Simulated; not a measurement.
# LiCl: further runs on a relaxed guess, part 2 of 3

The task, for LiCl: compute bands, density of states and charges, tighten the relaxation and compute its phonons.

DFT PBE, scalar-relativistic, plane waves, PAW. Earlier steps stand in the parts before.

**4. A stricter relaxation, on the response runs' mesh and smearing**

input.yaml

```yaml
crystal:
  lattice:
    - [3.4326199224, 0.0, 0.0]
    - [0.0, 3.4326199224, 0.0]
    - [0.0, 0.0, 5.2863800511]
  atoms:
    - { symbol: Li, position: [0.0, 0.0, 0.0] }
    - { symbol: Cl, position: [0.5, 0.5, 0.0] }
basis:
  ecutwfc: 420
kpoints:
  mp_grid: { grid: [8, 8, 4] }
hamiltonian:
  xc: pbe
scf:
  occupations: { method: fixed }
output:
  forces: true
  stress: true
  eigenvalues: true
relax:
  adjacent_minimum: "off"
  f_tol: 0.001
  max_steps: 60
  cell: { stress_tol: 0.01 }
```

Run with:

```console
> dft run input.yaml --threads 1 --pin off --max-ram 2048MiB --backend cpu --events-out ev --progress --plain --runs-dir out
```

Standard output:

```text
Warning: RAYON_NUM_THREADS=1 ignored (pool sized by the plan → 1); use --threads N
Engine: dft, aarch64-unknown-linux-gnu
Pseudopotentials: kind: paw
Pseudopotential: Li, paw, valence charge 3, recommended cutoff 420 eV (normal), Li.paw
Pseudopotential: Cl, paw, valence charge 7, recommended cutoff 420 eV (normal), Cl.paw
Functional definition: PBE
  parameter kappa = 0.804
  parameter beta = 0.06672455060314922
  exchange = pbe_x(kappa = kappa, mu = beta*pi^2/3)
  correlation = pbe_c(beta = beta)
Crystal: 2 atoms, lattice volume = 62.289 Å³
Basis set: ecut = 420 eV, 1237 PW (Γ), exchange–correlation on 48×48×72 points (8 copies of the dense FFT grid, shifted against one another)
Bands: 9, of which v1, the nominal top of the filled ones, is band 5 counted from 1 (4 counted from 0)
Symmetry: 16 space group operations
Space group: P4/mmm (ITA 123), of the structure as read, at distance tolerance 4.0e-5 Å
k-points: 45 of 256
Non-local potential: Li, projectors of the file, l = 0: 3, l = 1: 2, l = 2: 1
Non-local potential: Cl, projectors of the file, l = 0: 2, l = 1: 2, l = 2: 2
PAW form: soft (Blöchl's): semilocal exchange-correlation on the pseudo side does not see the compensation charge
PAW one-centre angular grid: Li, 110 points (default); XC on 64 Gauss nodes
PAW one-centre angular grid: Cl, 110 points (default); XC on 64 Gauss nodes
Initial density: superposition of atomic densities (neutral atoms: chi_scale 0, normalization atom), corrected by the library's trained network
Initial wavefunctions: pseudopotential atomic-orbital guess
Functional: x = pbe(κ = 0.804, μ = 0.2195149727645171), c = pbe(β = 0.06672455060314922)
SCF iter   1: F=—  HF=-1287.624677 eV  |F-HF|=—  |Δ(HF+E_count)|=         —  Δρ=6.32e-4  dr2=2.80e-4  ethr=1.77e-3  ⟨swp⟩=4.4  Hψ=2482  notcnv=0  defer=53
preconditioner: auto → none  [insulator: Δε(μ)=4.847 eV  Ē_g=12.983 eV  n_scr=6 (ndim 8)  ℏωp=13.3 eV  f_vac=0.355  ε∞_Penn≈2.1]
SCF iter   2: F=—  HF=-1287.624797 eV  |F-HF|=—  |Δ(HF+E_count)|=   1.20e-4  Δρ=4.21e-4  dr2=1.83e-4  ethr=2.80e-6  ⟨swp⟩=2.4  Hψ=1045  notcnv=0  defer=87
SCF iter   3: F=—  HF=-1287.624833 eV  |F-HF|=—  |Δ(HF+E_count)|=   3.55e-5  Δρ=1.36e-4  dr2=1.59e-5  ethr=1.83e-6  ⟨swp⟩=2.1  Hψ=646  notcnv=0  defer=87
SCF iter   4: F=—  HF=-1287.624829 eV  |F-HF|=—  |Δ(HF+E_count)|=   3.63e-6  Δρ=9.27e-5  dr2=5.95e-6  ethr=1.59e-7  ⟨swp⟩=2.0  Hψ=677  notcnv=0  defer=81
SCF iter   5: F=—  HF=-1287.624827 eV  |F-HF|=—  |Δ(HF+E_count)|=   2.10e-6  Δρ=4.11e-5  dr2=1.03e-6  ethr=5.95e-8  ⟨swp⟩=1.9  Hψ=565  notcnv=0  defer=80
SCF iter   6: F=-1287.624826 eV  HF=-1287.624826 eV  |F-HF|=3.00e-8  |Δ(HF+E_count)|=   3.51e-7  Δρ=8.28e-6  dr2=4.33e-8  ethr=1.00e-9  ⟨swp⟩=5.8  Hψ=2407  notcnv=0
SCF 1 converged in 6 iterations: F = -1287.624826 eV  dr2 = 4.33e-8
relax step   1: F+E_penalty+E_count = -1287.62482646 eV  Δ(F+E_penalty+E_count) = +0.000e0 eV  max|allowed force component| = 2.749e-30 eV/Å  Δτ_max = 0.0000 Å  P = +0.039 GPa  Ω = 62.289 Å³  (6 SCF iters, dr2 threshold 1.00e-7 eV, accepted)
Crystal: 2 atoms, lattice volume = 62.368 Å³
Initial density: handed on by an earlier stage of this run
Initial wavefunctions: those handed on with the density
iter 1 solved again at ethr=1.55e-8 eV; its pass at ethr=3.10e-3 eV (dr2=1.55e-6 eV) is discarded
SCF iter   1: F=—  HF=-1287.624859 eV  |F-HF|=—  |Δ(HF+E_count)|=         —  Δρ=2.64e-5  dr2=1.36e-6  ethr=1.55e-8  ⟨swp⟩=2.2  Hψ=2725  notcnv=0
preconditioner: auto → none  [insulator: Δε(μ)=4.839 eV  Ē_g=12.974 eV  n_scr=6 (ndim 8)  ℏωp=13.3 eV  f_vac=0.358  ε∞_Penn≈2.1]
SCF iter   2: F=—  HF=-1287.624841 eV  |F-HF|=—  |Δ(HF+E_count)|=   1.83e-5  Δρ=1.08e-5  dr2=2.10e-7  ethr=1.36e-8  ⟨swp⟩=2.0  Hψ=593  notcnv=0  defer=55
SCF iter   3: F=-1287.624840 eV  HF=-1287.624840 eV  |F-HF|=3.16e-9  |Δ(HF+E_count)|=   1.25e-7  Δρ=2.42e-6  dr2=5.41e-9  ethr=5.74e-11  ⟨swp⟩=5.1  Hψ=2567  notcnv=0
SCF 2 converged in 3 iterations: F = -1287.624840 eV  dr2 = 5.41e-9
relax step   2: F+E_penalty+E_count = -1287.62484045 eV  Δ(F+E_penalty+E_count) = -1.400e-5 eV  max|allowed force component| = 4.068e-31 eV/Å  Δτ_max = 0.0000 Å  P = +0.022 GPa  Ω = 62.368 Å³  energy of the carried Pulay correction = -5.354e-7 eV  (3 SCF iters, dr2 threshold 5.74e-9 eV, accepted)
Crystal: 2 atoms, lattice volume = 62.542 Å³
iter 1 solved again at ethr=1.03e-7 eV; its pass at ethr=3.10e-3 eV (dr2=1.03e-5 eV) is discarded
SCF iter   1: F=—  HF=-1287.624879 eV  |F-HF|=—  |Δ(HF+E_count)|=         —  Δρ=5.85e-5  dr2=6.91e-6  ethr=1.03e-7  ⟨swp⟩=2.0  Hψ=2794  notcnv=0
preconditioner: auto → none  [insulator: Δε(μ)=4.836 eV  Ē_g=12.965 eV  n_scr=6 (ndim 8)  ℏωp=13.3 eV  f_vac=0.358  ε∞_Penn≈2.0]
SCF iter   2: F=—  HF=-1287.624858 eV  |F-HF|=—  |Δ(HF+E_count)|=   2.08e-5  Δρ=2.63e-5  dr2=1.19e-6  ethr=6.91e-8  ⟨swp⟩=2.6  Hψ=623  notcnv=0  defer=57
SCF iter   3: F=—  HF=-1287.624855 eV  |F-HF|=—  |Δ(HF+E_count)|=   3.26e-6  Δρ=4.83e-6  dr2=1.83e-8  ethr=1.19e-8  ⟨swp⟩=2.6  Hψ=561  notcnv=0
SCF iter   4: F=—  HF=-1287.624855 eV  |F-HF|=—  |Δ(HF+E_count)|=   1.53e-9  Δρ=1.58e-6  dr2=1.57e-9  ethr=1.23e-11  ⟨swp⟩=6.8  Hψ=2286  notcnv=0
SCF iter   5: F=-1287.624855 eV  HF=-1287.624855 eV  |F-HF|=3.05e-11  |Δ(HF+E_count)|=  4.09e-10  Δρ=3.09e-7  dr2=3.63e-11  ethr=1.23e-11  ⟨swp⟩=4.5  Hψ=1482  notcnv=0
SCF 3 converged in 5 iterations: F = -1287.624855 eV  dr2 = 3.63e-11
relax step   3: F+E_penalty+E_count = -1287.62485487 eV  Δ(F+E_penalty+E_count) = -1.441e-5 eV  max|allowed force component| = 3.944e-31 eV/Å  Δτ_max = 0.0000 Å  P = -0.004 GPa  Ω = 62.542 Å³  energy of the carried Pulay correction = -1.635e-6 eV  (5 SCF iters, dr2 threshold 1.23e-9 eV, accepted)
Crystal: 2 atoms, lattice volume = 62.799 Å³
iter 1 solved again at ethr=4.04e-7 eV; its pass at ethr=3.10e-3 eV (dr2=4.04e-5 eV) is discarded
SCF iter   1: F=—  HF=-1287.624917 eV  |F-HF|=—  |Δ(HF+E_count)|=         —  Δρ=1.02e-4  dr2=1.58e-5  ethr=4.04e-7  ⟨swp⟩=3.0  Hψ=2964  notcnv=0  defer=84
preconditioner: auto → none  [insulator: Δε(μ)=4.832 eV  Ē_g=12.959 eV  n_scr=6 (ndim 8)  ℏωp=13.3 eV  f_vac=0.360  ε∞_Penn≈2.0]
SCF iter   2: F=—  HF=-1287.624890 eV  |F-HF|=—  |Δ(HF+E_count)|=   2.73e-5  Δρ=5.27e-5  dr2=3.13e-6  ethr=1.58e-7  ⟨swp⟩=2.6  Hψ=564  notcnv=0  defer=61
SCF iter   3: F=—  HF=-1287.624896 eV  |F-HF|=—  |Δ(HF+E_count)|=   5.55e-6  Δρ=1.15e-5  dr2=9.72e-8  ethr=3.13e-8  ⟨swp⟩=2.1  Hψ=594  notcnv=0  defer=13
SCF iter   4: F=—  HF=-1287.624890 eV  |F-HF|=—  |Δ(HF+E_count)|=   5.16e-6  Δρ=3.20e-6  dr2=5.25e-9  ethr=9.72e-10  ⟨swp⟩=2.1  Hψ=551  notcnv=0  defer=1
SCF iter   5: F=-1287.624890 eV  HF=-1287.624890 eV  |F-HF|=9.09e-11  |Δ(HF+E_count)|=   4.07e-9  Δρ=5.26e-7  dr2=9.74e-11  ethr=1.13e-11  ⟨swp⟩=5.5  Hψ=2172  notcnv=0
SCF 4 converged in 5 iterations: F = -1287.624890 eV  dr2 = 9.74e-11
relax step   4: F+E_penalty+E_count = -1287.62489050 eV  Δ(F+E_penalty+E_count) = -3.563e-5 eV  max|allowed force component| = 1.763e-30 eV/Å  Δτ_max = 0.0000 Å  P = +0.006 GPa  Ω = 62.799 Å³  energy of the carried Pulay correction = -2.931e-6 eV  (5 SCF iters, dr2 threshold 1.13e-9 eV, accepted)
Crystal: 2 atoms, lattice volume = 64.666 Å³
Basis set: ecut = 420 eV, 1271 PW (Γ), exchange–correlation on 48×48×72 points (8 copies of the dense FFT grid, shifted against one another)
iter 1 solved again at ethr=8.40e-6 eV; its pass at ethr=3.10e-3 eV (dr2=8.40e-4 eV) is discarded
SCF iter   1: F=—  HF=-1287.624374 eV  |F-HF|=—  |Δ(HF+E_count)|=         —  Δρ=6.74e-4  dr2=7.94e-4  ethr=8.40e-6  ⟨swp⟩=2.2  Hψ=3160  notcnv=0  defer=86
preconditioner: auto → none  [insulator: Δε(μ)=4.824 eV  Ē_g=12.911 eV  n_scr=6 (ndim 8)  ℏωp=13.1 eV  f_vac=0.379  ε∞_Penn≈2.0]
SCF iter   2: F=—  HF=-1287.625183 eV  |F-HF|=—  |Δ(HF+E_count)|=   8.10e-4  Δρ=3.46e-4  dr2=1.70e-4  ethr=7.94e-6  ⟨swp⟩=3.3  Hψ=662  notcnv=0  defer=87
SCF iter   3: F=—  HF=-1287.625031 eV  |F-HF|=—  |Δ(HF+E_count)|=   1.52e-4  Δρ=6.17e-5  dr2=2.20e-6  ethr=1.70e-6  ⟨swp⟩=2.3  Hψ=651  notcnv=0  defer=85
SCF iter   4: F=—  HF=-1287.625016 eV  |F-HF|=—  |Δ(HF+E_count)|=   1.47e-5  Δρ=1.97e-5  dr2=2.42e-7  ethr=2.20e-8  ⟨swp⟩=2.4  Hψ=658  notcnv=0  defer=58
SCF iter   5: F=—  HF=-1287.625013 eV  |F-HF|=—  |Δ(HF+E_count)|=   2.95e-6  Δρ=4.37e-6  dr2=1.03e-8  ethr=2.42e-9  ⟨swp⟩=2.4  Hψ=586  notcnv=0
SCF iter   6: F=-1287.625013 eV  HF=-1287.625013 eV  |F-HF|=1.70e-10  |Δ(HF+E_count)|=   4.99e-9  Δρ=8.23e-7  dr2=6.09e-10  ethr=8.70e-12  ⟨swp⟩=6.7  Hψ=2372  notcnv=0
SCF 5 converged in 6 iterations: F = -1287.625013 eV  dr2 = 6.09e-10
relax step   5: F+E_penalty+E_count = -1287.62501332 eV  Δ(F+E_penalty+E_count) = -1.228e-4 eV  max|allowed force component| = 1.124e-29 eV/Å  Δτ_max = 0.0000 Å  P = +0.012 GPa  Ω = 64.666 Å³  energy of the carried Pulay correction = -1.255e-5 eV  (6 SCF iters, dr2 threshold 8.70e-10 eV, accepted)
Crystal: 2 atoms, lattice volume = 65.340 Å³
Basis set: ecut = 420 eV, 1279 PW (Γ), exchange–correlation on 48×48×72 points (8 copies of the dense FFT grid, shifted against one another)
iter 1 solved again at ethr=1.38e-6 eV; its pass at ethr=3.10e-3 eV (dr2=1.38e-4 eV) is discarded
SCF iter   1: F=—  HF=-1287.625142 eV  |F-HF|=—  |Δ(HF+E_count)|=         —  Δρ=2.32e-4  dr2=1.04e-4  ethr=1.38e-6  ⟨swp⟩=2.8  Hψ=3009  notcnv=0  defer=86
preconditioner: auto → none  [insulator: Δε(μ)=4.813 eV  Ē_g=12.893 eV  n_scr=6 (ndim 8)  ℏωp=13.0 eV  f_vac=0.383  ε∞_Penn≈2.0]
SCF iter   2: F=—  HF=-1287.625054 eV  |F-HF|=—  |Δ(HF+E_count)|=   8.77e-5  Δρ=1.19e-4  dr2=1.97e-5  ethr=1.04e-6  ⟨swp⟩=2.4  Hψ=541  notcnv=0  defer=76
SCF iter   3: F=—  HF=-1287.625024 eV  |F-HF|=—  |Δ(HF+E_count)|=   3.00e-5  Δρ=3.40e-5  dr2=9.58e-7  ethr=1.97e-7  ⟨swp⟩=2.0  Hψ=605  notcnv=0  defer=63
SCF iter   4: F=—  HF=-1287.625022 eV  |F-HF|=—  |Δ(HF+E_count)|=   1.95e-6  Δρ=8.76e-6  dr2=3.98e-8  ethr=9.58e-9  ⟨swp⟩=2.0  Hψ=540  notcnv=0  defer=1
SCF iter   5: F=—  HF=-1287.625022 eV  |F-HF|=—  |Δ(HF+E_count)|=   2.62e-8  Δρ=1.15e-6  dr2=6.24e-10  ethr=3.98e-10  ⟨swp⟩=2.8  Hψ=617  notcnv=0  defer=1
SCF iter   6: F=-1287.625022 eV  HF=-1287.625022 eV  |F-HF|=5.46e-12  |Δ(HF+E_count)|=  5.66e-11  Δρ=1.38e-7  dr2=1.29e-11  ethr=5.62e-12  ⟨swp⟩=5.9  Hψ=2070  notcnv=0
SCF 6 converged in 6 iterations: F = -1287.625022 eV  dr2 = 1.29e-11
relax step   6: F+E_penalty+E_count = -1287.62502214 eV  Δ(F+E_penalty+E_count) = -8.822e-6 eV  max|allowed force component| = 1.972e-31 eV/Å  Δτ_max = 0.0000 Å  P = +0.002 GPa  Ω = 65.340 Å³  energy of the carried Pulay correction = -1.598e-5 eV  (6 SCF iters, dr2 threshold 5.62e-10 eV, accepted)
Crystal: 2 atoms, lattice volume = 65.459 Å³
iter 1 solved again at ethr=6.93e-8 eV; its pass at ethr=3.10e-3 eV (dr2=6.93e-6 eV) is discarded
SCF iter   1: F=—  HF=-1287.625035 eV  |F-HF|=—  |Δ(HF+E_count)|=         —  Δρ=4.06e-5  dr2=3.20e-6  ethr=6.93e-8  ⟨swp⟩=2.9  Hψ=2888  notcnv=0
preconditioner: auto → none  [insulator: Δε(μ)=4.836 eV  Ē_g=12.899 eV  n_scr=6 (ndim 8)  ℏωp=13.0 eV  f_vac=0.381  ε∞_Penn≈2.0]
SCF iter   2: F=—  HF=-1287.625018 eV  |F-HF|=—  |Δ(HF+E_count)|=   1.68e-5  Δρ=2.03e-5  dr2=5.94e-7  ethr=3.20e-8  ⟨swp⟩=2.5  Hψ=623  notcnv=0  defer=46
SCF iter   3: F=—  HF=-1287.625022 eV  |F-HF|=—  |Δ(HF+E_count)|=   3.77e-6  Δρ=4.27e-6  dr2=1.37e-8  ethr=5.94e-9  ⟨swp⟩=2.5  Hψ=609  notcnv=0
SCF iter   4: F=—  HF=-1287.625022 eV  |F-HF|=—  |Δ(HF+E_count)|=   1.43e-9  Δρ=1.29e-6  dr2=1.01e-9  ethr=1.37e-10  ⟨swp⟩=2.0  Hψ=548  notcnv=0
SCF iter   5: F=—  HF=-1287.625022 eV  |F-HF|=—  |Δ(HF+E_count)|=  4.37e-10  Δρ=2.45e-7  dr2=2.47e-11  ethr=1.01e-11  ⟨swp⟩=2.7  Hψ=656  notcnv=0
iter 6 did not close the SCF: its close was put off until two iterations running show no level that it waits for move by more than its bar (scf_convergence_deferred on its scf_iter line)
SCF iter   6: F=-1287.625022 eV  HF=-1287.625022 eV  |F-HF|=9.09e-13  |Δ(HF+E_count)|=  2.16e-11  Δρ=3.05e-8  dr2=3.44e-13  ethr=1.00e-12  ⟨swp⟩=5.5  Hψ=2546  notcnv=0
iter 7 did not close the SCF: its close was put off until two iterations running show no level that it waits for move by more than its bar (scf_convergence_deferred on its scf_iter line)
SCF iter   7: F=-1287.625022 eV  HF=-1287.625022 eV  |F-HF|=2.27e-13  |Δ(HF+E_count)|=  1.14e-12  Δρ=2.22e-9  dr2=1.70e-15  ethr=1.00e-12  ⟨swp⟩=3.0  Hψ=1424  notcnv=0
SCF iter   8: F=-1287.625022 eV  HF=-1287.625022 eV  |F-HF|=0.00e0  |Δ(HF+E_count)|=  2.27e-13  Δρ=3.00e-10  dr2=4.11e-17  ethr=1.00e-12  ⟨swp⟩=2.0  Hψ=1192  notcnv=0
SCF 7 converged in 8 iterations: F = -1287.625022 eV  dr2 = 4.11e-17
relax step   7: F+E_penalty+E_count = -1287.62502184 eV  Δ(F+E_penalty+E_count) = +2.990e-7 eV  max|allowed force component| = 3.944e-31 eV/Å  Δτ_max = 0.0000 Å  P = +0.000 GPa  Ω = 65.459 Å³  energy of the carried Pulay correction = -1.658e-5 eV  (8 SCF iters, accepted)
Basis set: ecut = 420 eV, 1279 PW (Γ), exchange–correlation on 48×48×80 points (8 copies of the dense FFT grid, shifted against one another)
Initial wavefunctions: pseudopotential atomic-orbital guess (no wavefunctions were taken with the density)
iter 1 solved again at ethr=1.45e-6 eV; its pass at ethr=3.10e-3 eV (dr2=1.45e-4 eV) is discarded
SCF iter   1: F=—  HF=-1287.624448 eV  |F-HF|=—  |Δ(HF+E_count)|=         —  Δρ=1.07e-4  dr2=6.58e-7  ethr=1.45e-6  ⟨swp⟩=2.1  Hψ=3506  notcnv=0  defer=87
eigensolver tolerance schedule: the retry pair's looser diagonalisation over-reported the residual by 219.59 of it (diagonalisation noise at 0.11 of the residual, at the tolerance the schedule requests for it); recorded, not acted on — ethr = c·dr2/N_el stays at c = 1.0e-1
preconditioner: auto → none  [insulator: Δε(μ)=4.796 eV  Ē_g=12.885 eV  n_scr=6 (ndim 8)  ℏωp=13.0 eV  f_vac=0.380  ε∞_Penn≈2.0]
SCF iter   2: F=—  HF=-1287.624890 eV  |F-HF|=—  |Δ(HF+E_count)|=   4.42e-4  Δρ=5.32e-5  dr2=1.59e-7  ethr=6.58e-9  ⟨swp⟩=2.9  Hψ=811  notcnv=0  defer=85
SCF iter   3: F=—  HF=-1287.624967 eV  |F-HF|=—  |Δ(HF+E_count)|=   7.76e-5  Δρ=3.38e-5  dr2=6.64e-8  ethr=1.59e-9  ⟨swp⟩=2.9  Hψ=694  notcnv=0  defer=86
SCF iter   4: F=—  HF=-1287.625055 eV  |F-HF|=—  |Δ(HF+E_count)|=   8.77e-5  Δρ=7.46e-6  dr2=9.35e-9  ethr=6.64e-10  ⟨swp⟩=3.1  Hψ=775  notcnv=0  defer=86
SCF iter   5: F=—  HF=-1287.625061 eV  |F-HF|=—  |Δ(HF+E_count)|=   5.76e-6  Δρ=4.57e-7  dr2=2.51e-10  ethr=9.35e-11  ⟨swp⟩=2.3  Hψ=643  notcnv=0  defer=86
SCF iter   6: F=—  HF=-1287.625061 eV  |F-HF|=—  |Δ(HF+E_count)|=  4.10e-10  Δρ=1.16e-7  dr2=2.09e-11  ethr=2.51e-12  ⟨swp⟩=2.1  Hψ=528  notcnv=0  defer=86
SCF iter   7: F=—  HF=-1287.625061 eV  |F-HF|=—  |Δ(HF+E_count)|=  2.02e-11  Δρ=2.07e-8  dr2=8.61e-13  ethr=2.09e-13 (applied; sched 1.00e-12)  ⟨swp⟩=2.1  Hψ=524  notcnv=0  defer=86
SCF iter   8: F=-1287.625061 eV  HF=-1287.625061 eV  |F-HF|=2.27e-13  |Δ(HF+E_count)|=  2.27e-13  Δρ=5.95e-9  dr2=6.87e-14  ethr=1.00e-12  ⟨swp⟩=7.8  Hψ=2093  notcnv=0
SCF 8 converged in 8 iterations: F = -1287.625061 eV  dr2 = 6.87e-14
relax step   8: F+E_penalty+E_count = -1287.62506059 eV  Δ(F+E_penalty+E_count) = -3.875e-5 eV  max|allowed force component| = 1.185e-30 eV/Å  Δτ_max = 0.0000 Å  P = +0.002 GPa  Ω = 65.459 Å³  stress off target by 3.32e-3 GPa  SCF on the basis re-selected at this cell (its energy is not comparable with the rows above)  (8 SCF iters)
basis re-selected at this cell: Δ(F+E_penalty+E_count) = -3.875e-5 eV, ΔP = +0.002 GPa vs the last step (what re-selecting the basis moved, of the pressure what is left beyond the Pulay correction that the steps carried, after the strain that the cell walked since its last selection, with what the two solves' SCF thresholds leave and, on support functions, any second-order correction that the steps lacked; it is no measure of the basis error at this ecutwfc). The dense FFT grid was sized anew with the basis: this SCF ran on 24×24×40 points, the steps before it on 24×24×36, so part of this shift can come from that change (see relax.cell in the input reference). This SCF's stress stands 3.32e-3 GPa from its target on what of the cell is left free (relax.cell.stress_tol is 1.00e-2 GPa) and its largest allowed force component is 1.18e-30 eV/Å (relax.f_tol is 1.00e-3 eV/Å): within both
SCF converged after 8 iterations
Free energy (F): -1287.625061 eV
Harris-Foulkes:  -1287.625061 eV  (|F-HF|=2.27e-13)
Internal energy: -1287.625061 eV  (E = F + TS)
E sigma→0 (E₀):  -1287.625061 eV
Fermi energy:    -2.245297 eV
--- Per-component energies (eV) ---
  E_band       = -142.696746
  E_kinetic    = 183.441771
  E_local      = -636.009687  (includes V_loc(G=0)·N_el)
  E_nonlocal   = -4.728129
  E_hartree    = 230.422311
  E_xc         = -118.384073
  E_vxc        = -136.498695  (∫ρ·V_xc dr)
  E_paw        = -680.441085  (= ΣΔE_a)
  E_vpaw       = -9.746746  (= ΣTr[D̂ρ^β])
  E_aug_tail   = 0.000111  (compensation charges beyond the density's cutoff)
  E_ewald      = -261.926280
  E_smearing   = -0.000000  (= −TS)
  E_closure    = 0.000000  (closes the sum)
  Σ components = -1287.625061   (vs F -1287.625061, Δ=0.00e0)
--- Forces (eV/Å), atoms counted from 1 ---
  atom   1  Li    -0.00000000     0.00000000     0.00000000
  atom   2  Cl     0.00000000     0.00000000     0.00000000
  max |Σ_I F_I| component: 2.36e-30 eV/Å
--- Stress (GPa, compression-positive) ---
        0.000698       0.000000       0.000000
        0.000000       0.000698       0.000000
        0.000000       0.000000       0.003324
  P = ⅓ Tr σ = 0.0016 GPa (0.016 kbar)
--- Band table (eV; the first three rows and the last of 45) ---
  k-point 0: bands = ["-46.0367", "-15.2980", "-3.4871", "-2.6864", "-2.6864", "2.5946", "6.9439", "7.0121", "7.3963"]
  k-point 1: bands = ["-46.0367", "-15.2965", "-3.5676", "-2.6851", "-2.6851", "3.1143", "5.7937", "7.4229", "8.0659"]
  k-point 2: bands = ["-46.0367", "-15.2950", "-3.6437", "-2.6838", "-2.6838", "4.1541", "4.6162", "7.4500", "9.0778"]
  k-point 44: bands = ["-46.0328", "-14.6435", "-4.6466", "-4.6466", "-2.5768", "5.7948", "7.0526", "7.0526", "7.1275"]
--- Relaxed structure (7 steps of the walk, 7 accepted, 1 SCFs on fresh bases) ---
  F+E_penalty+E_count = -1287.62506059 eV   max|allowed force component| = 1.185e-30 eV/Å   (the final SCF, on the basis selected at the relaxed cell)
  cell:  # Å, volume = 65.4594 Å³
    - [3.4352779597575496, 1.4332181958491762e-35, 0.0]
    - [5.211702530360641e-36, 3.4352779597575496, 0.0]
    - [0.0, 0.0, 5.546876317504908]
  atoms:
    - { symbol: Li, position: [-9.04063122724373e-37, 5.026911708464872e-88, 0.0] }
    - { symbol: Cl, position: [0.5, 0.5, 0.0] }
```

Wall time 15 s (1 thread of Arm Neoverse V1, shared host); peak memory 0.32 GiB.

The steps of the relaxation:

```csv
step,energy from step 1 (eV/cell),largest force component (eV/Å),pressure (GPa),volume (Å³)
1,0.0000,0.0000,0.04,62.29
2,0.0000,0.0000,0.02,62.37
3,0.0000,0.0000,0.00,62.54
4,-0.0001,0.0000,0.01,62.80
5,-0.0002,0.0000,0.01,64.67
6,-0.0002,0.0000,0.00,65.34
7,-0.0002,0.0000,0.00,65.46
8,-0.0002,0.0000,0.00,65.46
```

Step 1 is the start. Step 8 repeats the geometry before it on a plane-wave basis chosen anew for that cell, so its energy need not be comparable with the rows above.

|  | before | after | change |
| --- | --- | --- | --- |
| a (Å) | 3.433 | 3.435 | +0.1 % |
| b (Å) | 3.433 | 3.435 | +0.1 % |
| c (Å) | 5.286 | 5.547 | +4.9 % |
| volume (Å³/atom) | 31.14 | 32.73 | +5.1 % |
| shortest distance (Å) | 2.427 | 2.429 | +0.1 % |
| space group (0.01 Å) | P4/mmm | P4/mmm | same |

The run keeps the 16 symmetry operations of the start, so it could not have lowered the symmetry.

(Continued in part 3 of 3.)
